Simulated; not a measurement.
# NaPd3: further runs on a relaxed guess

The task, for NaPd3: compute bands, density of states and charges, tighten the relaxation and compute its phonons.

Computed with an electronic-structure code (DFT PBE, scalar-relativistic, plane waves, PAW, unless a step's input says otherwise).

**1. The starting structure**

Symmetry: Fm-3m, No. 225, cubic system. The conventional cell has a = 6.404 Å, b = 6.404 Å, c = 6.404 Å, α = 90.00°, β = 90.00°, γ = 90.00°. Na (site symmetry m-3m) has 8 Pd at 2.77 Å as nearest neighbours. Around Pd (site symmetry -43m) lie 4 Na at 2.77 Å and 4 Pd at 2.77 Å. Around Pd (site symmetry m-3m) lie 8 Pd at 2.77 Å.

Structure file:

```
Na Pd
1.0
     0.00000    3.20218    3.20218
     3.20218    0.00000    3.20218
     3.20218    3.20218    0.00000
Na Pd
1 3
Direct
  0.50000 0.50000 0.50000
  0.25000 0.25000 0.25000
  0.75000 0.75000 0.75000
  0.00000 0.00000 0.00000
```

It is the end of an earlier relaxation with the same method, from a generated guess; it needn't be the stable form of this composition. At a tolerance of 0.05 Å it has space group Fm-3m (No. 225); it has 16.42 Å³/atom, an uncorrected energy of +0.06 eV/atom over the elements.

**2. Static run: bands, density of states and charges**

The input, input.yaml:

```yaml
crystal:
  lattice:
    - [0.0, 3.202180385, 3.202180385]
    - [3.202180385, 0.0, 3.202180385]
    - [3.202180385, 3.202180385, 0.0]
  atoms:
    - { symbol: Na, position: [0.5, 0.5, 0.5] }
    - { symbol: Pd, position: [0.25, 0.25, 0.25] }
    - { symbol: Pd, position: [0.75, 0.75, 0.75] }
    - { symbol: Pd, position: [0.0, 0.0, 0.0] }
basis:
  ecutwfc: 420
kpoints:
  mp_grid: { grid: [12, 12, 12] }
  band_path:
    path:
      - [[0.0, 0.0, 0.0], [0.5, 0.0, 0.5], [0.625, 0.25, 0.625]]
      - [[0.375, 0.375, 0.75], [0.0, 0.0, 0.0], [0.5, 0.5, 0.5], [0.5, 0.25, 0.75], [0.5, 0.0, 0.5]]
    npoints: 14
hamiltonian:
  xc: pbe
scf:
  occupations: { method: gaussian, width: 0.1 }
  n_extra_bands: 10
output:
  forces: true
  stress: true
  eigenvalues: true
  populations: true
  dos: { projected: true, de: 0.02, nscf_kmesh: { grid: [15, 15, 15] } }
  bader: true
  write_density: true
  write_potential: true
  elf: true
  volumetric_format: npy
```

The run is started by

```sh
$ dft run input.yaml --threads 1 --pin off --max-ram 2560MiB --backend cpu --events-out ev --progress --plain --runs-dir out
```

Standard output:

```text
Warning: RAYON_NUM_THREADS=1 ignored (pool sized by the plan → 1); use --threads N
scf.n_extra_bands = 10 over 32 filled bands (N_el = 63.0): the run solves 42 bands
Engine: dft, aarch64-unknown-linux-gnu
Pseudopotentials: kind: paw
Pseudopotential: Na, paw, valence charge 9, recommended cutoff 420 eV (normal), Na.paw
Pseudopotential: Pd, paw, valence charge 18, recommended cutoff 420 eV (normal), Pd.paw
Functional definition: PBE
  parameter kappa = 0.804
  parameter beta = 0.06672455060314922
  exchange = pbe_x(kappa = kappa, mu = beta*pi^2/3)
  correlation = pbe_c(beta = beta)
Crystal: 4 atoms, lattice volume = 65.670 Å³
Basis set: ecut = 420 eV, 1243 PW (Γ), exchange–correlation on 64×64×64 points (8 copies of the dense FFT grid, shifted against one another)
Bands: 42, of which v1, the nominal top of the filled ones, is band 32 counted from 1 (31 counted from 0)
Symmetry: 48 space group operations
Space group: Fm-3m (ITA 225), of the structure as read, at distance tolerance 4.0e-5 Å
k-points: 72 of 1728
Non-local potential: Na, projectors of the file, l = 0: 3, l = 1: 2, l = 2: 1
Non-local potential: Pd, projectors of the file, l = 0: 2, l = 1: 2, l = 2: 2, l = 3: 1
PAW form: soft (Blöchl's): semilocal exchange-correlation on the pseudo side does not see the compensation charge
PAW one-centre angular grid: Na, 110 points (default); XC on 64 Gauss nodes
PAW one-centre angular grid: Pd, 590 points (default); XC on 64 Gauss nodes
Initial density: superposition of atomic densities (neutral atoms: chi_scale 0, normalization atom), corrected by the library's trained network
Initial wavefunctions: pseudopotential atomic-orbital guess
Functional: x = pbe(κ = 0.804, μ = 0.2195149727645171), c = pbe(β = 0.06672455060314922)
SCF iter   1: F=—  HF=-22404.751159 eV  |F-HF|=—  |Δ(HF+E_count)|=         —  Δρ=3.19e-3  dr2=4.48e-3  ethr=1.77e-3  ⟨swp⟩=5.4  Hψ=11748  notcnv=0  defer=66
preconditioner: auto → Kerker (q_TF=auto, 2.709 Å⁻¹)  [metal: Δε(μ)=0.018 eV  Ē_g=13.652 eV  σ=0.100 eV  W_gap=0.10  n_scr=14 (ndim 8)  ℏωp=27.9 eV  f_vac=0.000  D(μ)=6.12/eV (n_scr^D=64)]
SCF iter   2: F=—  HF=-22404.750969 eV  |F-HF|=—  |Δ(HF+E_count)|=   1.90e-4  Δρ=1.54e-3  dr2=9.18e-4  ethr=7.11e-6  ⟨swp⟩=1.1  Hψ=3618  notcnv=0  defer=90
SCF iter   3: F=—  HF=-22404.751039 eV  |F-HF|=—  |Δ(HF+E_count)|=   6.98e-5  Δρ=3.28e-4  dr2=6.61e-5  ethr=1.46e-6  ⟨swp⟩=2.2  Hψ=3429  notcnv=0  defer=90
SCF iter   4: F=—  HF=-22404.751084 eV  |F-HF|=—  |Δ(HF+E_count)|=   4.56e-5  Δρ=6.64e-5  dr2=2.04e-6  ethr=1.05e-7  ⟨swp⟩=2.5  Hψ=3808  notcnv=0  defer=90
iter 5 did not close the SCF: its close was put off for the readings that it lacked (scf_convergence_deferred on its scf_iter line)
SCF iter   5: F=-22404.751085 eV  HF=-22404.751085 eV  |F-HF|=1.66e-8  |Δ(HF+E_count)|=   5.05e-7  Δρ=1.11e-5  dr2=7.02e-8  ethr=3.24e-9  ⟨swp⟩=2.8  Hψ=4749  notcnv=0  defer=90
SCF iter   6: F=-22404.751085 eV  HF=-22404.751085 eV  |F-HF|=4.89e-9  |Δ(HF+E_count)|=   1.57e-8  Δρ=4.44e-6  dr2=1.09e-8  ethr=1.11e-10  ⟨swp⟩=10.1  Hψ=19662  notcnv=0
SCF 1 converged in 6 iterations: F = -22404.751085 eV  dr2 = 1.09e-8
NSCF: frozen V_eff on 86 k-points
NSCF: frozen V_eff on 120 k-points
SCF converged after 6 iterations
Free energy (F): -22404.751085 eV
Harris-Foulkes:  -22404.751085 eV  (|F-HF|=4.89e-9)
Internal energy: -22404.720369 eV  (E = F + TS)
E sigma→0 (E₀):  -22404.735727 eV
Entropy (-TS):   -0.030715 eV (-7.679 meV/atom)
Fermi energy:    13.911518 eV
--- Per-component energies (eV) ---
  E_band       = -801.882580
  E_kinetic    = 1665.211932
  E_local      = -7295.484167  (includes V_loc(G=0)·N_el)
  E_nonlocal   = 769.770135
  E_hartree    = 2886.914155
  E_xc         = -544.023304
  E_vxc        = -683.418529  (∫ρ·V_xc dr)
  E_paw        = -11516.220546  (= ΣΔE_a)
  E_vpaw       = -1031.794449  (= ΣTr[D̂ρ^β])
  E_aug_tail   = 0.000628  (compensation charges beyond the density's cutoff)
  E_ewald      = -8370.889202
  E_smearing   = -0.030715  (= −TS)
  E_closure    = -0.000000  (closes the sum)
  Σ components = -22404.751085   (vs F -22404.751085, Δ=0.00e0)
--- Forces (eV/Å), atoms counted from 1 ---
  atom   1  Na     0.00000000    -0.00000000     0.00000000
  atom   2  Pd     0.00000000     0.00000000     0.00000000
  atom   3  Pd     0.00000000    -0.00000000     0.00000000
  atom   4  Pd    -0.00000000    -0.00000000    -0.00000000
  max |Σ_I F_I| component: 5.55e-17 eV/Å
--- Stress (GPa, compression-positive) ---
        0.024943       0.000000       0.000000
       -0.000000       0.024943      -0.000000
        0.000000       0.000000       0.024943
  P = ⅓ Tr σ = 0.0249 GPa (0.249 kbar)
--- Band table (eV; the first three rows and the last of 72) ---
  k-point 0: bands = ["-69.6341", "-69.3610", "-69.3569", "-36.6372", "-35.3829", "-35.3829", "-35.3829", "-35.1300", "-35.1300", "-35.1300", "-35.0769", "-35.0769", "-35.0769", "-8.5905", "-8.5905", "-8.5905", "8.4311", "10.4206", "10.4206", "11.3434", "11.3434", "11.3434", "11.3969", "11.3969", "11.3969", "13.3924", "13.3924", "13.4615", "13.4615", "13.4615", "13.6646", "13.6646", "21.1916", "21.1916", "21.1916", "22.4693", "23.1686", "23.1686", "23.1686", "23.9021", "23.9752", "23.9752"]
  k-point 1: bands = ["-69.6340", "-69.3610", "-69.3570", "-36.6373", "-35.3835", "-35.3835", "-35.3829", "-35.1291", "-35.1291", "-35.1278", "-35.0791", "-35.0773", "-35.0773", "-8.5909", "-8.5906", "-8.5906", "8.5197", "10.4533", "10.4533", "11.1777", "11.2769", "11.2769", "11.4780", "11.4780", "11.5803", "13.3605", "13.3605", "13.3771", "13.4013", "13.4013", "13.7032", "13.7032", "20.1844", "21.0645", "21.0645", "22.6480", "23.1870", "23.1870", "23.3776", "23.8409", "24.0540", "24.0540"]
  k-point 2: bands = ["-69.6337", "-69.3610", "-69.3573", "-36.6377", "-35.3851", "-35.3851", "-35.3827", "-35.1263", "-35.1263", "-35.1217", "-35.0853", "-35.0785", "-35.0785", "-8.5920", "-8.5906", "-8.5906", "8.7782", "10.5488", "10.5488", "11.0325", "11.2005", "11.2005", "11.5964", "11.5964", "11.7766", "13.1499", "13.1807", "13.1807", "13.3795", "13.3795", "13.7493", "13.7493", "18.6770", "20.7884", "20.7884", "22.5137", "23.0507", "23.0507", "23.4027", "24.4249", "24.4417", "24.4417"]
  k-point 71: bands = ["-69.6321", "-69.3599", "-69.3599", "-36.6396", "-35.4013", "-35.3825", "-35.3825", "-35.1352", "-35.0941", "-35.0941", "-35.0932", "-35.0928", "-35.0927", "-8.5936", "-8.5936", "-8.5908", "10.5136", "10.5136", "10.7483", "10.8609", "11.1583", "11.9415", "11.9415", "12.0890", "12.2081", "12.2081", "12.7358", "12.9594", "13.5345", "13.5345", "14.1213", "14.7939", "15.4095", "15.4095", "15.4881", "23.1117", "23.1117", "24.5624", "24.6716", "27.8534", "29.0159", "29.3479"]
--- Löwdin populations: 4 sites ---
  site symbol       q [e]
     0     Na      9.5071
     1     Pd     17.5909
     2     Pd     17.5909
     3     Pd     17.4787
  spilling = 0.013211 (of n_electrons = 63.000000)
--- Bader charges: 4 sites ---
  site symbol  charge [e]  shift [e]
     0     Na      0.7598     0.0000
     1     Pd     -0.2757     0.0000
     2     Pd     -0.2757     0.0000
     3     Pd     -0.2085     0.0000
  estimated error of the sums over rays = 2.9e-4 e
```

Wall time 38 s (1 thread of Arm Neoverse V2, shared host); peak memory 0.46 GiB.

By site:

| atom | Löwdin electrons | Bader charge (e) | Bader volume (Å³) |
| --- | --- | --- | --- |
| Na1 | 9.51 | +0.76 | 7.3 |
| Pd2 | 17.59 | -0.28 | 19.9 |
| Pd3 | 17.59 | -0.28 | 19.9 |
| Pd4 | 17.48 | -0.21 | 18.6 |

The Löwdin counts miss 0.83 of the 63 electrons, which the atomic orbitals do not span, so they are no charges.

From bands.tsv, the levels nearest the Fermi level at the path's corners, in eV from the Fermi level:

```tsv
point	band 29	band 30	band 31	band 32	band 33	band 34	band 35	band 36
Γ	-0.45	-0.45	-0.25	-0.25	7.28	7.28	7.28	8.56
X	-0.29	-0.03	-0.03	0.62	1.09	2.24	2.24	5.71
U	-0.68	-0.04	-0.02	0.32	1.01	1.39	3.43	6.84
K	-0.68	-0.04	-0.02	0.32	1.01	1.39	3.43	6.84
Γ	-0.45	-0.45	-0.25	-0.25	7.28	7.28	7.28	8.56
L	-0.59	-0.59	-0.17	-0.17	0.67	6.17	6.17	8.38
W	-0.38	-0.38	0.21	0.88	1.50	1.50	1.58	9.20
X	-0.29	-0.03	-0.03	0.62	1.09	2.24	2.24	5.71
```

Counts of states by energy window (eV from the Fermi level), total and by projection:

| from | to | total | Na 3s | Pd 4d |
| --- | --- | --- | --- | --- |
| -5 | -4 | 0.47 | 0.37 | 0.05 |
| -4 | -3 | 5.36 | 0.41 | 4.62 |
| -3 | -2 | 8.29 | 0.16 | 7.93 |
| -2 | -1 | 8.23 | 0.23 | 7.76 |
| -1 | 0 | 8.59 | 0.19 | 8.27 |
| 0 | 1 | 1.42 | 0.19 | 0.86 |
| 1 | 2 | 1.06 | 0.07 | 0.19 |
| 2 | 3 | 1.21 | 0.04 | 0.10 |
| 3 | 4 | 1.11 | 0.02 | 0.06 |
| 4 | 5 | 0.95 | 0.01 | 0.03 |
| 5 | 6 | 0.76 | 0.00 | 0.02 |

A further 32 or so states lie below the table's range.

The maps below are laid out on this run's own conventional cell (a, b, c = 6.404, 6.404, 6.404 Å).

Density in a lattice plane of the grid's cell (edges 6.40 and 6.40 Å, at 0.000 of the third edge), which holds Na and Pd.

Ten even steps from '0' (0.08 e/Å³) to '9' (18.98 e/Å³):
```
652000000014641000000025
210000000000000000000001
000000000000000000000000
000000000000000000000000
000000000000000000000000
000000000000000000000000
000000000000000000000000
000000000001210000000000
641000000025652000000014
972000000136763100000027
641000000025652000000014
000000000001210000000000
000000000000000000000000
000000000000000000000000
000000000000000000000000
000000000000000000000000
000000000000000000000000
210000000000000000000001
652000000014641000000025
763100000027972000000136
```
Columns run along the first of these edges and rows up along the second, over one cell in 24 and 20 even steps from the bottom left corner. Atoms in the plane (fractional): Na at (0.00, 0.50), Na at (0.50, 0.00), Pd at (0.00, 0.00), Pd at (0.50, 0.50).

ELF in the same plane.

Values, 12 rows by 12 columns:
```
0.54 0.46 0.21 0.19 0.05 0.34 0.58 0.34 0.05 0.19 0.21 0.46
0.28 0.21 0.20 0.19 0.15 0.05 0.03 0.05 0.15 0.19 0.20 0.21
0.17 0.19 0.19 0.18 0.19 0.19 0.17 0.19 0.19 0.18 0.19 0.19
0.03 0.05 0.15 0.19 0.20 0.21 0.28 0.21 0.20 0.19 0.15 0.05
0.58 0.34 0.05 0.19 0.21 0.46 0.54 0.46 0.21 0.19 0.05 0.34
0.17 0.58 0.03 0.17 0.28 0.54 0.22 0.54 0.28 0.17 0.03 0.58
0.58 0.34 0.05 0.19 0.21 0.46 0.54 0.46 0.21 0.19 0.05 0.34
0.03 0.05 0.15 0.19 0.20 0.21 0.28 0.21 0.20 0.19 0.15 0.05
0.17 0.19 0.19 0.18 0.19 0.19 0.17 0.19 0.19 0.18 0.19 0.19
0.28 0.21 0.20 0.19 0.15 0.05 0.03 0.05 0.15 0.19 0.20 0.21
0.54 0.46 0.21 0.19 0.05 0.34 0.58 0.34 0.05 0.19 0.21 0.46
0.22 0.54 0.28 0.17 0.03 0.58 0.17 0.58 0.03 0.17 0.28 0.54
```
Columns run along the first of these edges and rows up along the second, over one cell in 12 and 12 even steps from the bottom left corner. Atoms in the plane (fractional): Na at (0.00, 0.50), Na at (0.50, 0.00), Pd at (0.00, 0.00), Pd at (0.50, 0.50).

Both are smooth fields of the valence electrons: close to the nuclei they are not physical.

(Continued in part 2 of 3.)
